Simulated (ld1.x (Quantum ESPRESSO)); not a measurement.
# Pseudopotential generation for V: PAW, PBEsol, part 2 of 2

Aim: build the potential from the settings below, then test how well it stands in for the atom: other configurations, scattering, ghost states and the plane-wave cutoff that it needs.

ld1.x (Quantum ESPRESSO) 7.5; PBEsol, scalar-relativistic. The steps go on from the part before.

## (3) Configuration tests

File V.test.in:

```
 &input
   title='V', zed=23., rel=1, dft='PBESOL', iswitch=2,
   config='[Ar] 3d3 4s2 4p0'
 /
 &test
   file_pseudo='V.UPF', nconf=8,
   configts(1)='3s2 3p6 3d3 4s2 4p0',
   configts(2)='3s2 3p6 3d3 4s1 4p0',
   configts(3)='3s2 3p6 3d3 4s0 4p0',
   configts(4)='3s2 3p6 3d2 4s0 4p0',
   configts(5)='3s2 3p6 3d3 4s0 4p1',
   configts(6)='3s1 3p6 3d3 4s2 4p0',
   configts(7)='3s2 3p6 3d3.5 4s1.5 4p0',
   configts(8)='3s2 3p6 3d2 4s2 4p1'
 /
```

The run is started by

```
ld1.x < V.test.in > V.test.out
```

V.test.out, the pseudopotential blocks:

```text
     ---------------------- Testing the pseudopotential ----------------------

     V
     scalar relativistic calculation

     atomic number is 23.00   valence charge is 13.00
     dft =SLA  PW   PSX  PSC   lsd =0 sic =0 latt =0  beta=0.20 tr2=1.0E-14
     mesh =1181 r(mesh) = 100.93793 xmin = -7.00 dx = 0.01250

     n l     nl             e AE (Ry)        e PS (Ry)    De AE-PS (Ry)
     1 0     3S   1( 2.00)       -5.14744       -5.14741       -0.00003
     2 1     3P   1( 6.00)       -3.23003       -3.23000       -0.00003
     3 2     3D   1( 3.00)       -0.38100       -0.38098       -0.00002
     2 0     4S   1( 2.00)       -0.34660       -0.34659       -0.00001
     3 1     4P   1( 0.00)       -0.10476       -0.10476       -0.00000

     eps = 3.9E-15  iter =  6

     Etot =   -1895.971570 Ry,    -947.985785 Ha,  -25796.007356 eV
     Etotps =  -211.342317 Ry,    -105.671159 Ha,   -2875.458709 eV

     Ekin =     166.520667 Ry,      83.260333 Ha,    2265.629091 eV
     Encl =    -406.165936 Ry,    -203.082968 Ha,   -5526.169087 eV
     Ehrt =     116.438475 Ry,      58.219237 Ha,    1584.226155 eV
     Ecxc =     -88.135522 Ry,     -44.067761 Ha,   -1199.144868 eV
     (Ecc =      -5.229515 Ry,      -2.614757 Ha,     -71.151174 eV)

     ---------------------- End of pseudopotential test ----------------------

     ---------------------- Testing the pseudopotential ----------------------

     V
     scalar relativistic calculation

     atomic number is 23.00   valence charge is 13.00
     dft =SLA  PW   PSX  PSC   lsd =0 sic =0 latt =0  beta=0.20 tr2=1.0E-14
     mesh =1181 r(mesh) = 100.93793 xmin = -7.00 dx = 0.01250

     n l     nl             e AE (Ry)        e PS (Ry)    De AE-PS (Ry)
     1 0     3S   1( 2.00)       -5.70658       -5.70659        0.00001
     2 1     3P   1( 6.00)       -3.78986       -3.78988        0.00002
     3 2     3D   1( 3.00)       -0.93007       -0.93005       -0.00002
     2 0     4S   1( 1.00)       -0.80127       -0.80127       -0.00000
     3 1     4P   1( 0.00)       -0.50029       -0.50029       -0.00000

     eps = 4.6E-15  iter =  9

     Etot =   -1895.401986 Ry,    -947.700993 Ha,  -25788.257764 eV
     Etotps =  -210.772686 Ry,    -105.386343 Ha,   -2867.708489 eV
     dEtot_ae =       0.569584 Ry
     dEtot_ps =       0.569631 Ry,   Delta E=      -0.000046 Ry

     Ekin =     165.909902 Ry,      82.954951 Ha,    2257.319217 eV
     Encl =    -398.412268 Ry,    -199.206134 Ha,   -5420.675049 eV
     Ehrt =     109.529732 Ry,      54.764866 Ha,    1490.227927 eV
     Ecxc =     -87.800054 Ry,     -43.900027 Ha,   -1194.580584 eV
     (Ecc =      -5.229515 Ry,      -2.614757 Ha,     -71.151174 eV)

     ---------------------- End of pseudopotential test ----------------------

     ---------------------- Testing the pseudopotential ----------------------

     V
     scalar relativistic calculation

     atomic number is 23.00   valence charge is 13.00
     dft =SLA  PW   PSX  PSC   lsd =0 sic =0 latt =0  beta=0.20 tr2=1.0E-14
     mesh =1181 r(mesh) = 100.93793 xmin = -7.00 dx = 0.01250

     n l     nl             e AE (Ry)        e PS (Ry)    De AE-PS (Ry)
     1 0     3S   1( 2.00)       -6.35983       -6.35987        0.00004
     2 1     3P   1( 6.00)       -4.44263       -4.44270        0.00007
     3 2     3D   1( 3.00)       -1.56314       -1.56311       -0.00003
     2 0     4S   1( 0.00)       -1.29150       -1.29151        0.00001
     3 1     4P   1( 0.00)       -0.93631       -0.93632        0.00001

     eps = 6.7E-15  iter = 10

     Etot =   -1894.358087 Ry,    -947.179044 Ha,  -25774.054802 eV
     Etotps =  -209.728701 Ry,    -104.864351 Ha,   -2853.504346 eV
     dEtot_ae =       1.613483 Ry
     dEtot_ps =       1.613616 Ry,   Delta E=      -0.000133 Ry

     Ekin =     164.797966 Ry,      82.398983 Ha,    2242.190552 eV
     Encl =    -389.124615 Ry,    -194.562308 Ha,   -5294.310103 eV
     Ehrt =     102.059758 Ry,      51.029879 Ha,    1388.593745 eV
     Ecxc =     -87.461810 Ry,     -43.730905 Ha,   -1189.978540 eV
     (Ecc =      -5.229515 Ry,      -2.614757 Ha,     -71.151174 eV)

     ---------------------- End of pseudopotential test ----------------------

     ---------------------- Testing the pseudopotential ----------------------

     V
     scalar relativistic calculation

     atomic number is 23.00   valence charge is 13.00
     dft =SLA  PW   PSX  PSC   lsd =0 sic =0 latt =0  beta=0.20 tr2=1.0E-14
     mesh =1181 r(mesh) = 100.93793 xmin = -7.00 dx = 0.01250

     n l     nl             e AE (Ry)        e PS (Ry)    De AE-PS (Ry)
     1 0     3S   1( 2.00)       -7.61131       -7.61045       -0.00086
     2 1     3P   1( 6.00)       -5.67140       -5.67072       -0.00068
     3 2     3D   1( 2.00)       -2.71285       -2.71231       -0.00054
     2 0     4S   1( 0.00)       -2.01921       -2.01907       -0.00014
     3 1     4P   1( 0.00)       -1.58483       -1.58474       -0.00009

     eps = 7.5E-15  iter = 10

     Etot =   -1892.237664 Ry,    -946.118832 Ha,  -25745.204971 eV
     Etotps =  -207.608542 Ry,    -103.804271 Ha,   -2824.658114 eV
     dEtot_ae =       3.733906 Ry
     dEtot_ps =       3.733775 Ry,   Delta E=       0.000132 Ry

     Ekin =     163.232224 Ry,      81.616112 Ha,    2220.887551 eV
     Encl =    -373.424024 Ry,    -186.712012 Ha,   -5080.692679 eV
     Ehrt =      89.008169 Ry,      44.504084 Ha,    1211.017831 eV
     Ecxc =     -86.424911 Ry,     -43.212456 Ha,   -1175.870817 eV
     (Ecc =      -5.229515 Ry,      -2.614757 Ha,     -71.151174 eV)

     ---------------------- End of pseudopotential test ----------------------

     ---------------------- Testing the pseudopotential ----------------------

     V
     scalar relativistic calculation

     atomic number is 23.00   valence charge is 13.00
     dft =SLA  PW   PSX  PSC   lsd =0 sic =0 latt =0  beta=0.20 tr2=1.0E-14
     mesh =1181 r(mesh) = 100.93793 xmin = -7.00 dx = 0.01250

     n l     nl             e AE (Ry)        e PS (Ry)    De AE-PS (Ry)
     1 0     3S   1( 2.00)       -5.80030       -5.80033        0.00003
     2 1     3P   1( 6.00)       -3.88313       -3.88315        0.00002
     3 2     3D   1( 3.00)       -1.01555       -1.01552       -0.00003
     2 0     4S   1( 0.00)       -0.85253       -0.85253       -0.00000
     3 1     4P   1( 1.00)       -0.54883       -0.54883        0.00000

     eps = 6.4E-15  iter = 11

     Etot =   -1895.099578 Ry,    -947.549789 Ha,  -25784.143292 eV
     Etotps =  -210.470261 Ry,    -105.235130 Ha,   -2863.593776 eV
     dEtot_ae =       0.871993 Ry
     dEtot_ps =       0.872056 Ry,   Delta E=      -0.000064 Ry

     Ekin =     165.582938 Ry,      82.791469 Ha,    2252.870648 eV
     Encl =    -396.779956 Ry,    -198.389978 Ha,   -5398.466315 eV
     Ehrt =     108.451577 Ry,      54.225789 Ha,    1475.558881 eV
     Ecxc =     -87.724821 Ry,     -43.862410 Ha,   -1193.556990 eV
     (Ecc =      -5.229515 Ry,      -2.614757 Ha,     -71.151174 eV)

     ---------------------- End of pseudopotential test ----------------------

     ---------------------- Testing the pseudopotential ----------------------

     V
     scalar relativistic calculation

     atomic number is 23.00   valence charge is 13.00
     dft =SLA  PW   PSX  PSC   lsd =0 sic =0 latt =0  beta=0.20 tr2=1.0E-14
     mesh =1181 r(mesh) = 100.93793 xmin = -7.00 dx = 0.01250

     n l     nl             e AE (Ry)        e PS (Ry)    De AE-PS (Ry)
     1 0     3S   1( 1.00)       -6.24973       -6.24929       -0.00044
     2 1     3P   1( 6.00)       -4.31033       -4.31040        0.00007
     3 2     3D   1( 3.00)       -1.36852       -1.36801       -0.00051
     2 0     4S   1( 2.00)       -0.93368       -0.93366       -0.00002
     3 1     4P   1( 0.00)       -0.59115       -0.59109       -0.00005

     eps = 6.0E-15  iter = 13

     Etot =   -1890.295242 Ry,    -945.147621 Ha,  -25718.776981 eV
     Etotps =  -205.665403 Ry,    -102.832702 Ha,   -2798.220360 eV
     dEtot_ae =       5.676328 Ry
     dEtot_ps =       5.676914 Ry,   Delta E=      -0.000586 Ry

     Ekin =     160.274941 Ry,      80.137470 Ha,    2180.651662 eV
     Encl =    -382.899468 Ry,    -191.449734 Ha,   -5209.612663 eV
     Ehrt =     103.848255 Ry,      51.924127 Ha,    1412.927482 eV
     Ecxc =     -86.889130 Ry,     -43.444565 Ha,   -1182.186842 eV
     (Ecc =      -5.229515 Ry,      -2.614757 Ha,     -71.151174 eV)

     ---------------------- End of pseudopotential test ----------------------

     ---------------------- Testing the pseudopotential ----------------------

     V
     scalar relativistic calculation

     atomic number is 23.00   valence charge is 13.00
     dft =SLA  PW   PSX  PSC   lsd =0 sic =0 latt =0  beta=0.20 tr2=1.0E-14
     mesh =1181 r(mesh) = 100.93793 xmin = -7.00 dx = 0.01250

     n l     nl             e AE (Ry)        e PS (Ry)    De AE-PS (Ry)
     1 0     3S   1( 2.00)       -4.99675       -4.99688        0.00012
     2 1     3P   1( 6.00)       -3.08555       -3.08567        0.00012
     3 2     3D   1( 3.50)       -0.26637       -0.26638        0.00000
     2 0     4S   1( 1.50)       -0.31267       -0.31267       -0.00001
     3 1     4P   1( 0.00)       -0.08798       -0.08798       -0.00000

     eps = 1.2E-15  iter = 13

     Etot =   -1895.967749 Ry,    -947.983874 Ha,  -25795.955359 eV
     Etotps =  -211.338443 Ry,    -105.669221 Ha,   -2875.405996 eV
     dEtot_ae =       0.003822 Ry
     dEtot_ps =       0.003874 Ry,   Delta E=      -0.000053 Ry

     Ekin =     166.325549 Ry,      83.162774 Ha,    2262.974377 eV
     Encl =    -407.459134 Ry,    -203.729567 Ha,   -5543.763941 eV
     Ehrt =     118.092223 Ry,      59.046112 Ha,    1606.726547 eV
     Ecxc =     -88.297080 Ry,     -44.148540 Ha,   -1201.342980 eV
     (Ecc =      -5.229515 Ry,      -2.614757 Ha,     -71.151174 eV)

     ---------------------- End of pseudopotential test ----------------------

     ---------------------- Testing the pseudopotential ----------------------

     V
     scalar relativistic calculation

     atomic number is 23.00   valence charge is 13.00
     dft =SLA  PW   PSX  PSC   lsd =0 sic =0 latt =0  beta=0.20 tr2=1.0E-14
     mesh =1181 r(mesh) = 100.93793 xmin = -7.00 dx = 0.01250

     n l     nl             e AE (Ry)        e PS (Ry)    De AE-PS (Ry)
     1 0     3S   1( 2.00)       -5.63345       -5.63288       -0.00057
     2 1     3P   1( 6.00)       -3.69890       -3.69835       -0.00055
     3 2     3D   1( 2.00)       -0.78132       -0.78106       -0.00026
     2 0     4S   1( 2.00)       -0.48245       -0.48244       -0.00002
     3 1     4P   1( 1.00)       -0.19014       -0.19014       -0.00000

     eps = 6.2E-15  iter = 14

     Etot =   -1895.545078 Ry,    -947.772539 Ha,  -25790.204636 eV
     Etotps =  -210.916027 Ry,    -105.458014 Ha,   -2869.658745 eV
     dEtot_ae =       0.426492 Ry
     dEtot_ps =       0.426290 Ry,   Delta E=       0.000203 Ry

     Ekin =     166.595230 Ry,      83.297615 Ha,    2266.643575 eV
     Encl =    -401.063289 Ry,    -200.531644 Ha,   -5456.744027 eV
     Ehrt =     111.181227 Ry,      55.590613 Ha,    1512.697649 eV
     Ecxc =     -87.629195 Ry,     -43.814598 Ha,   -1192.255942 eV
     (Ecc =      -5.229515 Ry,      -2.614757 Ha,     -71.151174 eV)

     ---------------------- End of pseudopotential test ----------------------
```

The tests as a table, with energies relative to 3s2 3p6 3d3 4s2 4p0.

| valence configuration | charge | ΔE all-electron (eV) | error AE − PS (meV) |
| --- | --- | --- | --- |
| 3s2 3p6 3d3 4s1 4p0 | +1 | 7.750 | -0.6 |
| 3s2 3p6 3d3 4s0 4p0 | +2 | 21.953 | -1.8 |
| 3s2 3p6 3d2 4s0 4p0 | +3 | 50.802 | +1.8 |
| 3s2 3p6 3d3 4s0 4p1 | +1 | 11.864 | -0.9 |
| 3s1 3p6 3d3 4s2 4p0 | +1 | 77.230 | -8.0 |
| 3s2 3p6 3d3.5 4s1.5 4p0 | 0 | 0.052 | -0.7 |
| 3s2 3p6 3d2 4s2 4p1 | 0 | 5.803 | +2.8 |

## (4) Logarithmic derivatives

Taken from the files of the generation run. The phase is arctan(r·u′/u) with u = r·R, unwrapped, with energies in Ry. A pole is an energy at which the radial function vanishes at the test radius. The pseudo phase is shifted by a multiple of π to meet the all-electron one at the reference energy. Levels narrower than the energy grid can be missing from the poles. Left out: p, where the overlap operator is not positive , so their phases aren't trusted. The last column is the largest difference on the grid between −1 and +1 Ry.

| channel | radius (bohr) | reference (Ry) | poles AE | poles PS | window around the reference with phases within 0.05 rad (Ry) | largest difference near zero (rad) |
| --- | --- | --- | --- | --- | --- | --- |
| s | 1.71 | -0.35 | -4.56 | -4.56 | the whole range | 0.000 |
| d | 1.71 | -0.38 | 0.85 | 0.85 | the whole range | 0.000 |

Phases (rad) along the scan:

| E (Ry) | s AE | s PS | d AE | d PS |
| --- | --- | --- | --- | --- |
| -7.00 | 1.199 | 1.200 | 1.345 | 1.345 |
| -6.48 | 1.100 | 1.100 | 1.335 | 1.335 |
| -5.96 | 0.800 | 0.800 | 1.324 | 1.324 |
| -5.44 | -0.682 | -0.682 | 1.311 | 1.311 |
| -4.92 | -1.438 | -1.438 | 1.295 | 1.295 |
| -4.40 | -1.606 | -1.606 | 1.276 | 1.277 |
| -3.88 | -1.682 | -1.682 | 1.253 | 1.253 |
| -3.36 | -1.730 | -1.730 | 1.222 | 1.222 |
| -2.84 | -1.768 | -1.768 | 1.179 | 1.179 |
| -2.32 | -1.802 | -1.802 | 1.115 | 1.115 |
| -1.80 | -1.835 | -1.835 | 1.003 | 1.003 |
| -1.28 | -1.872 | -1.872 | 0.760 | 0.760 |
| -0.76 | -1.914 | -1.914 | 0.055 | 0.055 |
| -0.24 | -1.964 | -1.964 | -0.986 | -0.985 |
| 0.28 | -2.030 | -2.030 | -1.392 | -1.392 |
| 0.80 | -2.118 | -2.118 | -1.559 | -1.559 |
| 1.32 | -2.245 | -2.244 | -1.655 | -1.655 |
| 1.84 | -2.438 | -2.436 | -1.726 | -1.726 |
| 2.36 | -2.741 | -2.736 | -1.788 | -1.788 |
| 2.88 | -3.171 | -3.161 | -1.852 | -1.852 |
| 3.40 | -3.620 | -3.607 | -1.927 | -1.926 |
| 3.92 | -3.953 | -3.940 | -2.025 | -2.022 |
| 4.44 | -4.166 | -4.155 | -2.168 | -2.159 |
| 4.96 | -4.304 | -4.294 | -2.400 | -2.378 |

## (5) Plane-wave convergence, by spherical Bessel functions

A separate test, outside the generator: the pseudo-atom's Hamiltonian at the reference potential is diagonalised in spherical Bessel functions j_l(qr) that vanish at 20 bohr, with q² up to the cutoff.

No cutoffs are read. The overlap operator is not positive in p (lowest eigenvalue -0.268), so the test is not defined there. The ghost test is not conclusive.

## (6) Results

The summary covers parts 1 to 2.

```
                                                quantity                              value
                                                 cutoffs                     not determined
                                            bound ghosts                     not determined
                            largest test error (AE − PS)  -8.0 meV, for 3s1 3p6 3d3 4s2 4p0
largest phase difference near zero energy, channels read                          0.000 rad
         lowest eigenvalue of the overlap (Bessel basis)                         -0.268 (p)
```

In words: The overlap operator is not positive definite in p, so a plane-wave run would break down once the basis is large enough. By total energies transferability is good: the largest error is 8.0 meV on 77.2 eV, for 3s1 3p6 3d3 4s2 4p0. No cutoffs are read. Ghosts could not be judged. Near zero energy the phases of the channels with partial waves that could be evaluated agree within 0.001 rad. These are tests on the free atom; a crystal test is still owed.

Time and hardware: the calculation behind this took 3.2 s (wall time) on one thread of Intel Xeon 6975P-C. The machine was shared with other jobs, which can slow a run.
